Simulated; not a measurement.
# Sn5Se2S8: band edges up the ladder, part 3 of 4

Aim: the gap, band edges and levels at named points of Sn5Se2S8.

DFT PBE+D3(BJ), scalar-relativistic, plane waves, PAW.

## Step 4: The relaxation

Contents of input.yaml:

```yaml
crystal:
  lattice:
    - [0.0, -0.0008600497, -5.8619194484]
    - [0.0, -6.4074598774, -0.0009237961]
    - [-9.2509330479, 3.2037299387, 0.000461898]
  atoms:
    - { symbol: Sn, position: [0.0040478628, 0.8008015192, 0.597582115] }
    - { symbol: Sn, position: [0.0040478628, 0.4032194042, 0.802417885] }
    - { symbol: Sn, position: [0.0004409714, 0.5988756308, 0.2] }
    - { symbol: Sn, position: [0.003768423, 0.1975399134, 0.3977626815] }
    - { symbol: Sn, position: [0.003768423, -0.0002227681, 0.0022373185] }
    - { symbol: Se, position: [0.7267294533, 0.4660626256, 0.5984883218] }
    - { symbol: Se, position: [0.7267294533, 0.0675743038, 0.8015116782] }
    - { symbol: S, position: [0.7520522157, 0.2655607694, 0.2] }
    - { symbol: S, position: [0.752353348, 0.8654191152, 0.3967550545] }
    - { symbol: S, position: [0.752353348, 0.6686640607, 0.0032449455] }
    - { symbol: S, position: [0.2547863463, 0.5330775592, 0.3991264288] }
    - { symbol: S, position: [0.2541789012, 0.1334265784, 0.5998839647] }
    - { symbol: S, position: [0.2547863463, 0.3339511304, 1.0008735712] }
    - { symbol: S, position: [0.2557781439, 0.9325075442, 0.2] }
    - { symbol: S, position: [0.2541789012, 0.7335426137, 0.8001160353] }
basis:
  ecutwfc: 420
kpoints:
  mp_grid: { grid: [6, 6, 6] }
hamiltonian:
  xc: pbe
  dispersion: d3bj
scf:
  occupations: { method: gaussian, width: 0.02 }
output:
  forces: true
  stress: true
  eigenvalues: true
relax:
  adjacent_minimum: "off"
  f_tol: 0.005
  max_steps: 80
  cell: { stress_tol: 0.05 }
```

Started as:

```console
> dft run input.yaml --threads 4 --pin off --max-ram 10240MiB --backend cpu --events-out ev --progress --plain --runs-dir out
```

The log of the run:

```text
Warning: RAYON_NUM_THREADS=4 ignored (pool sized by the plan → 4); use --threads N
[... 10 set-up lines as earlier in the session ...]
Crystal: 15 atoms, lattice volume = 347.465 Å³
Basis set: ecut = 420 eV, 6811 PW (Γ), exchange–correlation on 80×90×144 points (8 copies of the dense FFT grid, shifted against one another)
Bands: 90, of which v1, the nominal top of the filled ones, is band 75 counted from 1 (74 counted from 0)
[... 2 set-up lines as earlier in the session ...]
k-points: 68 of 216 (time reversal used)
[... 10 set-up lines as earlier in the session ...]
SCF iter   1: F=—  HF=-48285.962149 eV  |F-HF|=—  |Δ(HF+E_count)|=         —  Δρ=1.19e-3  dr2=3.65e-3  ethr=1.77e-3  ⟨swp⟩=6.9  Hψ=24985  notcnv=0  defer=80
preconditioner: auto → Resta (q_TF=auto, 2.372 Å⁻¹)  ε∞=3.2  [insulator: Δε(μ)=1.026 eV  Ē_g=15.379 eV  σ=0.020 eV  W_gap=1.00  n_scr=80 (ndim 8)  ℏωp=22.7 eV  f_vac=0.024  D(μ)=0.00/eV (n_scr^D=0)  ε∞_Penn≈3.2]
SCF iter   2: F=—  HF=-48285.958116 eV  |F-HF|=—  |Δ(HF+E_count)|=   4.03e-3  Δρ=6.42e-4  dr2=1.12e-3  ethr=2.43e-6  ⟨swp⟩=2.1  Hψ=12422  notcnv=0  defer=584
SCF iter   3: F=—  HF=-48285.958850 eV  |F-HF|=—  |Δ(HF+E_count)|=   7.35e-4  Δρ=2.88e-4  dr2=2.47e-4  ethr=7.44e-7  ⟨swp⟩=2.0  Hψ=10554  notcnv=0  defer=584
SCF iter   4: F=—  HF=-48285.958856 eV  |F-HF|=—  |Δ(HF+E_count)|=   5.33e-6  Δρ=1.09e-4  dr2=3.12e-5  ethr=1.65e-7  ⟨swp⟩=2.0  Hψ=10548  notcnv=0  defer=584
SCF iter   5: F=—  HF=-48285.959174 eV  |F-HF|=—  |Δ(HF+E_count)|=   3.18e-4  Δρ=3.48e-5  dr2=1.11e-5  ethr=2.08e-8  ⟨swp⟩=2.0  Hψ=9868  notcnv=0  defer=584
SCF iter   6: F=—  HF=-48285.959172 eV  |F-HF|=—  |Δ(HF+E_count)|=   1.57e-6  Δρ=1.10e-5  dr2=5.55e-7  ethr=7.41e-9  ⟨swp⟩=2.0  Hψ=10548  notcnv=0  defer=584
SCF iter   7: F=-48285.959173 eV  HF=-48285.959173 eV  |F-HF|=4.78e-8  |Δ(HF+E_count)|=   1.83e-7  Δρ=3.96e-6  dr2=7.45e-8  ethr=6.67e-11  ⟨swp⟩=11.1  Hψ=29816  notcnv=0
SCF 1 converged in 7 iterations: F = -48285.959173 eV  dr2 = 7.45e-8
relax step   1: F+E_penalty+E_count = -48285.95917257 eV  Δ(F+E_penalty+E_count) = +0.000e0 eV  max|allowed force component| = 4.271e-2 eV/Å  Δτ_max = 0.0000 Å  P = +0.077 GPa  Ω = 347.465 Å³  (7 SCF iters, dr2 threshold 1.00e-7 eV, accepted)
Crystal: 15 atoms, lattice volume = 349.398 Å³
Basis set: ecut = 420 eV, 6867 PW (Γ), exchange–correlation on 80×90×144 points (8 copies of the dense FFT grid, shifted against one another)
[... 2 set-up lines as earlier in the session ...]
iter 1 solved again at ethr=2.85e-6 eV; its pass at ethr=3.10e-3 eV (dr2=4.27e-3 eV) is discarded
SCF iter   1: F=—  HF=-48285.957700 eV  |F-HF|=—  |Δ(HF+E_count)|=         —  Δρ=1.17e-3  dr2=4.10e-3  ethr=2.85e-6  ⟨swp⟩=5.8  Hψ=26024  notcnv=0  defer=39
preconditioner: auto → Resta (q_TF=auto, 2.370 Å⁻¹)  ε∞=3.2  [insulator: Δε(μ)=1.019 eV  Ē_g=15.378 eV  σ=0.020 eV  W_gap=1.00  n_scr=80 (ndim 8)  ℏωp=22.7 eV  f_vac=0.026  D(μ)=0.00/eV (n_scr^D=0)  ε∞_Penn≈3.2]
SCF iter   2: F=—  HF=-48285.956554 eV  |F-HF|=—  |Δ(HF+E_count)|=   1.15e-3  Δρ=5.35e-4  dr2=6.45e-4  ethr=2.73e-6  ⟨swp⟩=3.5  Hψ=10515  notcnv=0  defer=12
SCF iter   3: F=—  HF=-48285.956413 eV  |F-HF|=—  |Δ(HF+E_count)|=   1.41e-4  Δρ=1.51e-4  dr2=1.04e-4  ethr=4.30e-7  ⟨swp⟩=2.2  Hψ=10943  notcnv=0  defer=6
SCF iter   4: F=—  HF=-48285.956746 eV  |F-HF|=—  |Δ(HF+E_count)|=   3.33e-4  Δρ=5.02e-5  dr2=1.25e-5  ethr=6.92e-8  ⟨swp⟩=2.1  Hψ=11287  notcnv=0  defer=3
SCF iter   5: F=—  HF=-48285.956746 eV  |F-HF|=—  |Δ(HF+E_count)|=   3.64e-7  Δρ=1.51e-5  dr2=7.73e-7  ethr=8.35e-9  ⟨swp⟩=2.0  Hψ=11227  notcnv=0  defer=2
SCF iter   6: F=—  HF=-48285.956747 eV  |F-HF|=—  |Δ(HF+E_count)|=   5.63e-7  Δρ=4.85e-6  dr2=1.59e-7  ethr=7.60e-11  ⟨swp⟩=11.0  Hψ=33009  notcnv=0
SCF iter   7: F=-48285.956747 eV  HF=-48285.956747 eV  |F-HF|=8.48e-9  |Δ(HF+E_count)|=   5.71e-8  Δρ=1.88e-6  dr2=2.23e-8  ethr=7.60e-11  ⟨swp⟩=4.8  Hψ=19642  notcnv=0
SCF 2 converged in 7 iterations: F = -48285.956747 eV  dr2 = 2.23e-8
relax step   2: F+E_penalty+E_count = -48285.95674711 eV  Δ(F+E_penalty+E_count) = +2.425e-3 eV  max|allowed force component| = 6.138e-2 eV/Å  Δτ_max = 0.0176 Å  P = -0.081 GPa  Ω = 349.398 Å³  energy of the carried Pulay correction = -4.905e-4 eV  (7 SCF iters, dr2 threshold 1.14e-7 eV, rejected (line search))
Crystal: 15 atoms, lattice volume = 348.079 Å³
Basis set: ecut = 420 eV, 6835 PW (Γ), exchange–correlation on 80×90×144 points (8 copies of the dense FFT grid, shifted against one another)
iter 1 solved again at ethr=1.28e-6 eV; its pass at ethr=3.10e-3 eV (dr2=1.92e-3 eV) is discarded
SCF iter   1: F=—  HF=-48285.960097 eV  |F-HF|=—  |Δ(HF+E_count)|=         —  Δρ=7.42e-4  dr2=1.83e-3  ethr=1.28e-6  ⟨swp⟩=5.5  Hψ=25479  notcnv=0  defer=33
preconditioner: auto → Resta (q_TF=auto, 2.371 Å⁻¹)  ε∞=3.2  [insulator: Δε(μ)=1.003 eV  Ē_g=15.386 eV  σ=0.020 eV  W_gap=1.00  n_scr=80 (ndim 8)  ℏωp=22.7 eV  f_vac=0.025  D(μ)=0.00/eV (n_scr^D=0)  ε∞_Penn≈3.2]
SCF iter   2: F=—  HF=-48285.959589 eV  |F-HF|=—  |Δ(HF+E_count)|=   5.08e-4  Δρ=3.49e-4  dr2=2.92e-4  ethr=1.22e-6  ⟨swp⟩=3.1  Hψ=9886  notcnv=0  defer=6
SCF iter   3: F=—  HF=-48285.959519 eV  |F-HF|=—  |Δ(HF+E_count)|=   7.02e-5  Δρ=9.64e-5  dr2=4.75e-5  ethr=1.94e-7  ⟨swp⟩=2.1  Hψ=10985  notcnv=0  defer=1
SCF iter   4: F=—  HF=-48285.959831 eV  |F-HF|=—  |Δ(HF+E_count)|=   3.12e-4  Δρ=3.35e-5  dr2=5.38e-6  ethr=3.17e-8  ⟨swp⟩=2.0  Hψ=11237  notcnv=0  defer=1
SCF iter   5: F=—  HF=-48285.959838 eV  |F-HF|=—  |Δ(HF+E_count)|=   6.83e-6  Δρ=1.06e-5  dr2=4.09e-7  ethr=3.58e-9  ⟨swp⟩=3.0  Hψ=10901  notcnv=0  defer=1
SCF iter   6: F=—  HF=-48285.959838 eV  |F-HF|=—  |Δ(HF+E_count)|=   2.48e-7  Δρ=3.47e-6  dr2=7.81e-8  ethr=2.73e-10  ⟨swp⟩=2.0  Hψ=8464  notcnv=0  defer=1
SCF iter   7: F=—  HF=-48285.959838 eV  |F-HF|=—  |Δ(HF+E_count)|=   3.21e-8  Δρ=1.29e-6  dr2=1.04e-8  ethr=5.20e-11  ⟨swp⟩=2.0  Hψ=8093  notcnv=0  defer=1
SCF iter   8: F=—  HF=-48285.959838 eV  |F-HF|=—  |Δ(HF+E_count)|=   8.75e-9  Δρ=4.13e-7  dr2=1.02e-9  ethr=6.96e-12  ⟨swp⟩=2.0  Hψ=8584  notcnv=0  defer=1
SCF iter   9: F=-48285.959838 eV  HF=-48285.959838 eV  |F-HF|=1.31e-10  |Δ(HF+E_count)|=  9.17e-10  Δρ=1.44e-7  dr2=1.19e-10  ethr=1.00e-12  ⟨swp⟩=11.0  Hψ=30228  notcnv=0
SCF 3 converged in 9 iterations: F = -48285.959838 eV  dr2 = 1.19e-10
relax step   3: F+E_penalty+E_count = -48285.95983820 eV  Δ(F+E_penalty+E_count) = -6.656e-4 eV  max|allowed force component| = 2.708e-2 eV/Å  Δτ_max = 0.0076 Å  P = -0.016 GPa  Ω = 348.079 Å³  energy of the carried Pulay correction = -1.561e-4 eV  (9 SCF iters, accepted)
[... 11 lines left out ...]
relax step   4: F+E_penalty+E_count = -48285.95944554 eV  Δ(F+E_penalty+E_count) = +3.927e-4 eV  max|allowed force component| = 5.762e-2 eV/Å  Δτ_max = 0.0170 Å  P = -0.046 GPa  Ω = 348.203 Å³  energy of the carried Pulay correction = -1.877e-4 eV  (6 SCF iters, dr2 threshold 4.58e-8 eV, rejected (line search))
[... 14 lines left out ...]
relax step   5: F+E_penalty+E_count = -48285.96012571 eV  Δ(F+E_penalty+E_count) = -2.875e-4 eV  max|allowed force component| = 4.271e-3 eV/Å  Δτ_max = 0.0083 Å  P = +0.004 GPa  Ω = 348.027 Å³  energy of the carried Pulay correction = -1.429e-4 eV  (9 SCF iters, accepted)
[... 1 set-up line as earlier in the session ...]
iter 1 solved again at ethr=2.13e-7 eV; its pass at ethr=3.10e-3 eV (dr2=3.19e-4 eV) is discarded
SCF iter   1: F=—  HF=-48285.959527 eV  |F-HF|=—  |Δ(HF+E_count)|=         —  Δρ=7.44e-5  dr2=4.05e-7  ethr=2.13e-7  ⟨swp⟩=3.6  Hψ=41150  notcnv=0
preconditioner: auto → Resta (q_TF=auto, 2.371 Å⁻¹)  ε∞=3.2  [insulator: Δε(μ)=1.013 eV  Ē_g=15.385 eV  σ=0.020 eV  W_gap=1.00  n_scr=80 (ndim 8)  ℏωp=22.7 eV  f_vac=0.025  D(μ)=0.00/eV (n_scr^D=0)  ε∞_Penn≈3.2]
SCF iter   2: F=—  HF=-48285.960159 eV  |F-HF|=—  |Δ(HF+E_count)|=   6.32e-4  Δρ=3.75e-5  dr2=1.04e-7  ethr=2.70e-10  ⟨swp⟩=3.0  Hψ=11544  notcnv=0
SCF iter   3: F=—  HF=-48285.960265 eV  |F-HF|=—  |Δ(HF+E_count)|=   1.07e-4  Δρ=2.38e-6  dr2=6.07e-9  ethr=6.91e-11  ⟨swp⟩=2.0  Hψ=8865  notcnv=0
SCF iter   4: F=—  HF=-48285.960266 eV  |F-HF|=—  |Δ(HF+E_count)|=   3.16e-7  Δρ=3.91e-7  dr2=3.21e-10  ethr=4.04e-12  ⟨swp⟩=2.0  Hψ=10540  notcnv=0
SCF iter   5: F=-48285.960266 eV  HF=-48285.960266 eV  |F-HF|=0.00e0  |Δ(HF+E_count)|=  7.35e-10  Δρ=1.56e-7  dr2=6.16e-11  ethr=1.00e-12  ⟨swp⟩=6.1  Hψ=21884  notcnv=0
SCF 6 converged in 5 iterations: F = -48285.960266 eV  dr2 = 6.16e-11
relax step   6: F+E_penalty+E_count = -48285.96026580 eV  Δ(F+E_penalty+E_count) = -1.401e-4 eV  max|allowed force component| = 4.269e-3 eV/Å  Δτ_max = 0.0000 Å  P = +0.004 GPa  Ω = 348.027 Å³  stress off target by 1.15e-2 GPa  SCF on the basis re-selected at this cell (its energy is not comparable with the rows above)  (5 SCF iters)
basis re-selected at this cell: Δ(F+E_penalty+E_count) = -1.401e-4 eV, ΔP = +0.000 GPa vs the last step (what re-selecting the basis moved, of the pressure what is left beyond the Pulay correction that the steps carried, after the strain that the cell walked since its last selection, with what the two solves' SCF thresholds leave and, on support functions, any second-order correction that the steps lacked; it is no measure of the basis error at this ecutwfc). This SCF's stress stands 1.15e-2 GPa from its target on what of the cell is left free (relax.cell.stress_tol is 5.00e-2 GPa) and its largest allowed force component is 4.27e-3 eV/Å (relax.f_tol is 5.00e-3 eV/Å): within both
SCF converged after 5 iterations
Free energy (F): -48285.960266 eV
Harris-Foulkes:  -48285.960266 eV  (|F-HF|=0.00e0)
Internal energy: -48285.960266 eV  (E = F + TS)
E sigma→0 (E₀):  -48285.960266 eV
Fermi energy:    7.625594 eV
--- Per-component energies (eV) ---
  E_band       = -1338.765070
  E_kinetic    = 2026.634485
  E_local      = -13043.017108  (includes V_loc(G=0)·N_el)
  E_nonlocal   = -1114.493014
  E_hartree    = 6791.164147
  E_xc         = -2888.869645
  E_vxc        = -1366.586871  (∫ρ·V_xc dr)
  E_paw        = -29336.017884  (= ΣΔE_a)
  E_vpaw       = -1423.630360  (= ΣTr[D̂ρ^β])
  E_aug_tail   = -0.001215  (compensation charges beyond the density's cutoff)
  E_ewald      = -10716.336303
  E_disp       = -5.023730  (pairwise vdW)
  E_smearing   = -0.000000  (= −TS)
  E_closure    = -0.000000  (closes the sum)
  Σ components = -48285.960266   (vs F -48285.960266, Δ=0.00e0)
--- Forces (eV/Å), atoms counted from 1 ---
  atom   1  Sn    -0.00225994    -0.00110661     0.00161062
  atom   2  Sn     0.00225994    -0.00110661     0.00161062
  atom   3  Sn     0.00000000     0.00274305    -0.00426887
  atom   4  Sn    -0.00166891     0.00000795     0.00162435
  atom   5  Sn     0.00166891     0.00000795     0.00162435
  atom   6  Se     0.00102230     0.00188931     0.00410981
  atom   7  Se    -0.00102230     0.00188931     0.00410981
  atom   8  S      0.00000000    -0.00172464    -0.00167300
  atom   9  S      0.00301434     0.00050536    -0.00029065
  atom  10  S     -0.00301434     0.00050536    -0.00029065
  atom  11  S     -0.00226158    -0.00061175    -0.00219137
  atom  12  S     -0.00195288    -0.00059284    -0.00060876
  atom  13  S      0.00226158    -0.00061175    -0.00219137
  atom  14  S      0.00000000    -0.00120115    -0.00256351
  atom  15  S      0.00195288    -0.00059284    -0.00060876
  max |Σ_I F_I| component: 2.62e-6 eV/Å
--- Stress (GPa, compression-positive) ---
       -0.002154      -0.000000      -0.000000
       -0.000000       0.003426       0.000667
       -0.000000       0.000667       0.011434
  P = ⅓ Tr σ = 0.0042 GPa (0.042 kbar)
--- Band table (eV; the first three rows and the last of 68) ---
  k-point 0: bands = ["-39.5895", "-39.5895", "-39.5894", "-39.5890", "-39.5750", "-39.5750", "-39.5727", "-39.5727", "-39.5669", "-39.5667", "-14.1355", "-14.1279", "-14.1225", "-14.1223", "-14.0860", "-14.0851", "-14.0773", "-14.0768", "-14.0701", "-14.0698", "-14.0473", "-14.0449", "-14.0423", "-14.0420", "-14.0419", "-14.0265", "-14.0262", "-14.0246", "-14.0242", "-14.0090", "-14.0087", "-14.0012", "-14.0009", "-14.0001", "-14.0000", "-6.8113", "-5.6446", "-5.6367", "-4.8452", "-4.8010", "-4.7798", "-4.3811", "-4.3552", "-4.3010", "-4.2738", "-0.1010", "-0.0788", "0.6300", "0.6900", "1.1334", "2.9570", "3.0642", "3.2696", "3.3172", "3.4765", "3.5017", "3.6803", "3.7020", "4.1614", "4.2215", "5.2337", "5.2477", "5.4180", "5.4507", "5.4509", "5.5545", "5.6700", "5.7158", "6.2091", "6.2100", "6.5146", "6.5363", "6.6482", "6.6859", "7.0188", "8.5179", "8.7223", "8.7530", "9.2372", "9.2429", "10.4223", "12.1495", "12.1553", "12.7400", "12.7622", "12.8114", "12.8412", "12.9290", "12.9370", "13.1292"]
  k-point 1: bands = ["-39.5895", "-39.5895", "-39.5894", "-39.5890", "-39.5750", "-39.5750", "-39.5727", "-39.5727", "-39.5669", "-39.5667", "-14.1433", "-14.1257", "-14.1186", "-14.1153", "-14.0901", "-14.0867", "-14.0843", "-14.0748", "-14.0681", "-14.0657", "-14.0513", "-14.0461", "-14.0411", "-14.0410", "-14.0338", "-14.0289", "-14.0258", "-14.0246", "-14.0230", "-14.0167", "-14.0079", "-14.0026", "-14.0015", "-13.9990", "-13.9970", "-6.7756", "-5.9688", "-5.2968", "-4.9105", "-4.8181", "-4.6485", "-4.4147", "-4.3742", "-4.3632", "-4.2460", "-0.1869", "-0.0002", "0.3224", "0.9302", "1.1664", "2.8179", "3.0992", "3.2596", "3.4789", "3.5102", "3.6090", "3.6898", "3.9348", "4.0695", "4.1827", "4.8452", "5.1796", "5.2860", "5.5579", "5.6153", "5.7324", "5.7596", "5.8775", "5.9722", "6.0386", "6.2643", "6.5216", "6.6638", "6.7867", "7.0513", "8.6505", "8.7286", "8.7953", "9.0400", "9.4483", "10.6310", "12.0278", "12.1125", "12.2109", "12.3823", "12.5104", "12.5938", "13.0742", "13.1016", "13.2368"]
  k-point 2: bands = ["-39.5895", "-39.5895", "-39.5894", "-39.5890", "-39.5750", "-39.5750", "-39.5727", "-39.5727", "-39.5669", "-39.5667", "-14.1509", "-14.1232", "-14.1111", "-14.1044", "-14.1009", "-14.0915", "-14.0828", "-14.0795", "-14.0689", "-14.0583", "-14.0561", "-14.0425", "-14.0383", "-14.0377", "-14.0314", "-14.0289", "-14.0250", "-14.0246", "-14.0241", "-14.0203", "-14.0161", "-14.0031", "-13.9986", "-13.9974", "-13.9972", "-6.6694", "-6.2583", "-4.9996", "-4.9554", "-4.7503", "-4.5488", "-4.4879", "-4.4673", "-4.3837", "-4.2691", "-0.2331", "0.0069", "0.0747", "1.0469", "1.2446", "2.7054", "3.0926", "3.4072", "3.4947", "3.5319", "3.7821", "3.9343", "4.1228", "4.2121", "4.2917", "4.4347", "5.0913", "5.1765", "5.3513", "5.4313", "5.4981", "5.7528", "5.9209", "5.9645", "6.0892", "6.3653", "6.4621", "6.6410", "6.8747", "7.0981", "8.5523", "8.6444", "8.8498", "9.2958", "9.6233", "11.1052", "11.4621", "11.7935", "11.9730", "12.0919", "12.4312", "12.4826", "12.9325", "13.0269", "13.3755"]
  k-point 67: bands = ["-39.5896", "-39.5896", "-39.5891", "-39.5891", "-39.5750", "-39.5750", "-39.5727", "-39.5727", "-39.5668", "-39.5668", "-14.1516", "-14.1449", "-14.1239", "-14.1167", "-14.1155", "-14.0691", "-14.0661", "-14.0631", "-14.0587", "-14.0572", "-14.0564", "-14.0542", "-14.0440", "-14.0436", "-14.0409", "-14.0290", "-14.0240", "-14.0231", "-14.0171", "-14.0083", "-14.0059", "-14.0040", "-13.9991", "-13.9986", "-13.9969", "-5.9537", "-5.7706", "-5.5861", "-5.1630", "-4.9840", "-4.8500", "-4.7610", "-4.6094", "-4.4765", "-4.4421", "-0.0198", "0.2145", "0.8653", "1.1328", "1.3643", "2.2106", "2.4450", "3.1921", "3.5414", "3.7103", "4.2488", "4.3457", "4.4532", "4.5549", "4.9731", "5.0099", "5.0840", "5.1246", "5.1528", "5.3080", "5.6773", "6.0022", "6.0382", "6.0924", "6.1860", "6.1964", "6.2492", "6.3231", "6.3438", "6.5012", "8.3042", "8.5316", "9.0472", "9.2476", "9.4365", "11.5273", "11.6955", "11.8951", "12.0192", "12.0701", "12.3276", "12.5606", "13.0029", "13.0348", "13.0656"]
--- Relaxed structure (5 steps of the walk, 3 accepted, 1 SCFs on fresh bases) ---
  F+E_penalty+E_count = -48285.96026580 eV   max|allowed force component| = 4.269e-3 eV/Å   (the final SCF, on the basis selected at the relaxed cell)
  cell:  # Å, volume = 348.0271 Å³
    - [1.584340571806991e-11, 0.00030867273448697283, -5.862651413257293]
    - [-9.579321450288537e-16, -6.412773168062854, 0.0003543578699590498]
    - [-9.257061252455687, 3.206386584031427, -0.00017717895999608588]
  atoms:
    - { symbol: Sn, position: [0.002524513035369607, 0.8009851481259381, 0.5972208955217104] }
    - { symbol: Sn, position: [0.002524513035369607, 0.40376425260422755, 0.8027791044782896] }
    - { symbol: Sn, position: [0.003107356304753994, 0.5988042132144914, 0.20000000000000004] }
    - { symbol: Sn, position: [0.0040647495067146055, 0.19698480145088917, 0.39745500981129067] }
    - { symbol: Sn, position: [0.0040647495067146055, -0.00047020836040155355, 0.0025449901887093264] }
    - { symbol: Se, position: [0.7262591177163608, 0.4655854954791774, 0.5980635555387682] }
    - { symbol: Se, position: [0.726259117716361, 0.06752193994040946, 0.801936444461232] }
    - { symbol: S, position: [0.7532257732063017, 0.2660535327426083, 0.20000000000000007] }
    - { symbol: S, position: [0.7527382575727335, 0.8649205029563873, 0.39606940283388076] }
    - { symbol: S, position: [0.7527382575727334, 0.6688511001225066, 0.003930597166119164] }
    - { symbol: S, position: [0.2548537566440909, 0.5332990615226902, 0.3994723309550994] }
    - { symbol: S, position: [0.2528772467525341, 0.1334662503492632, 0.5999290755076854] }
    - { symbol: S, position: [0.2548537566440909, 0.33382673056759093, 1.0005276690449005] }
    - { symbol: S, position: [0.25703158823333805, 0.9328700045426445, 0.20000000000000004] }
    - { symbol: S, position: [0.2528772467525341, 0.7335371748415779, 0.8000709244923144] }
```

Run time: 7.4 min. Hardware: 4 threads of AMD EPYC 7R43 (Zen 3), shared host; peak memory 1.9 GiB.

The steps of the relaxation:

```csv
step,energy from step 1 (eV/cell),largest force component (eV/Å),pressure (GPa),volume (Å³)
1,0.0000,0.0427,0.08,347.47
2,0.0024,0.0614,-0.08,349.40
3,-0.0007,0.0271,-0.02,348.08
4,-0.0003,0.0576,-0.05,348.20
5,-0.0010,0.0043,0.00,348.03
6,-0.0011,0.0043,0.00,348.03
```

Step 1 is the start. Step 6 repeats the geometry before it on a plane-wave basis chosen anew for that cell, so its energy need not be comparable with the rows above. Steps 2, 4 were tried and not accepted.

Lengths and angles in the start's conventional setting:

|  | before | after | change |
| --- | --- | --- | --- |
| a (Å) | 6.407 | 6.413 | +0.1 % |
| b (Å) | 18.502 | 18.514 | +0.1 % |
| c (Å) | 5.862 | 5.863 | 0.0 % |
| β (°) | 90.02 | 89.99 | 0.0 % |
| volume (Å³/atom) | 23.16 | 23.20 | +0.2 % |
| shortest distance (Å) | 2.567 | 2.571 | +0.2 % |
| space group (0.01 Å) | Cm | Cm | same |

Forces and stress were held to the start's 2 operations: a distortion of lower symmetry was not tested.

(Continued in part 4 of 4.)
